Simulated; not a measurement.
# KBRu: one candidate of a structure search, part 4 of 4

The task: take a trial cell of KBRu to zero force and stress.

DFT PBE, scalar-relativistic, plane waves, PAW. Earlier steps stand in the parts before.

## (7) Can this result be trusted?

The run converged and reported no error, with warnings (given moment on shells, seeded moment not kept). Its log warns: «where an SCF of this run starts from atoms to list the orders of its open shells, K (site 0, from 0) starts with 1.00 μB on its 4s shell ...»

The suspect setting: magnetization.initial_magnetization is 40. What could go wrong: unrealistic starting moment. The run ends with a total moment of 1.96 μB. Here it did no harm, as the sound run's energy shows (within 1 meV an atom).

The way back: delete magnetization.initial_magnetization (the default then holds).

| run | ending | energy change | pressure (GPa) | gap (eV) | abs. moment (μB) | force (eV/Å) | cycles | time |
| --- | --- | --- | --- | --- | --- | --- | --- | --- |
| step 5 | converged | 0 | 0.0 | 0.00 | 3.45 | 0.00 | - | 3.3 min |
| altered | converged | 0.0 meV/atom | 0.0 | 0.00 | 3.45 | 0.00 | 20 | 56 s |

The changed input (spin start) leaves the energy the same to the digits printed.

## (8) Relaxation repeated from the relaxed cell

Input file input.yaml:

```yaml
crystal:
  lattice:
    - [4.3251164124, 0.0, 0.0]
    - [0.0, 4.3251164124, 0.0]
    - [0.0, 0.0, 5.6637120294]
  atoms:
    - { symbol: K, position: [0.0, 0.0, 0.5] }
    - { symbol: B, position: [0.0, 0.0, 0.0], spin: -0.49 }
    - { symbol: Ru, position: [0.5, 0.5, 0.5], spin: 2.61 }
basis:
  ecutwfc: 420
kpoints:
  mp_grid: { grid: [12, 12, 8] }
hamiltonian:
  xc: pbe
scf:
  occupations: { method: gaussian, width: 0.1 }
output:
  forces: true
  stress: true
  eigenvalues: true
  populations: true
magnetization:
  spin_polarized: true
relax:
  adjacent_minimum: "off"
  f_tol: 0.01
  max_steps: 80
  cell: { stress_tol: 0.05 }
```

On the command line:

```bash
> dft run input.yaml --threads 1 --pin off --max-ram 2560MiB --backend cpu --events-out ev --progress --plain --runs-dir out
```

Log, shortened:

```text
Warning: RAYON_NUM_THREADS=1 ignored (pool sized by the plan → 1); use --threads N
[...]
Pseudopotentials: kind: paw
Pseudopotential: K, paw, valence charge 9, recommended cutoff 420 eV (normal), K.paw
Pseudopotential: B, paw, valence charge 3, recommended cutoff 420 eV (normal), B.paw
Pseudopotential: Ru, paw, valence charge 16, recommended cutoff 420 eV (normal), Ru.paw
Functional definition: PBE
[...]
Crystal: 3 atoms, lattice volume = 105.949 Å³
[...]
  cell:  # Å, volume = 105.9490 Å³
    - [4.3251164124, 0.0, 0.0]
    - [0.0, 4.3251164124, 0.0]
    - [0.0, 0.0, 5.6637120294]
  atoms:
    - { symbol: K, position: [0.0, 0.0, 0.5] }
    - { symbol: B, position: [0.0, 0.0, 0.0] }
    - { symbol: Ru, position: [0.5, 0.5, 0.5] }
--- Löwdin populations: 3 sites ---
  site symbol       q [e]    m [muB]
     0      K      8.4052     0.0204
     1      B      3.3132    -0.7677
     2     Ru     16.1662     2.7337
  spilling = 0.004122 (of n_electrons = 28.000000)
```

It took 52 s on 1 thread of Intel Xeon 6975P-C (Granite Rapids), shared host; peak memory 0.79 GiB.

The steps of the relaxation:

| step | E - E(step 1) (eV/cell) | largest force component (eV/Å) | pressure (GPa) | volume (Å³) |
| --- | --- | --- | --- | --- |
| 1 | 0.0000 | 0.0000 | 0.00 | 105.95 |
| 2 | 0.0000 | 0.0000 | 0.00 | 105.95 |

Step 1 is the start. Step 2 repeats the geometry before it on a plane-wave basis chosen anew for that cell, so its energy need not be comparable with the rows above.

|  | before | after | change |
| --- | --- | --- | --- |
| a (Å) | 4.325 | 4.325 | 0.0 % |
| b (Å) | 4.325 | 4.325 | 0.0 % |
| c (Å) | 5.664 | 5.664 | 0.0 % |
| volume (Å³/atom) | 35.32 | 35.32 | 0.0 % |
| shortest distance (Å) | 2.832 | 2.832 | 0.0 % |
| space group (0.01 Å) | P4/mmm | P4/mmm | same |

The run keeps the 16 symmetry operations of the start, so it could not have lowered the symmetry.

By site:

| atom | moment in the atom's sphere (μB) | Löwdin electrons |
| --- | --- | --- |
| K1 | 0.01 | 8.41 |
| B2 | -0.44 | 3.31 |
| Ru3 | 2.37 | 16.17 |

## (9) What came out

What follows sums up all 4 parts. Changes of volume or cell count from the first structure of part 1.

| quantity | value |
| --- | --- |
| symmetry at the end (tolerance 0.05 Å) | space group P4/mmm (No. 123) |
| conventional cell | a = 4.325 Å, b = 4.325 Å, c = 5.664 Å, α = 90.00°, β = 90.00°, γ = 90.00° |
| volume | 35.32 Å³/atom |
| energy over the elements | +3.50 eV/atom |
| gap on the mesh | none (metal) |
| total moment | 1.96 μB/cell |

**Reading.** The space group P4/mmm (No. 123) is kept, and the volume per atom grows by 64.6 % from the first guess. With a positive formation energy it can't be a ground state. No finished test with a distortion of lower symmetry is shown, so the end may be a saddle point. Other magnetic orders were not searched.
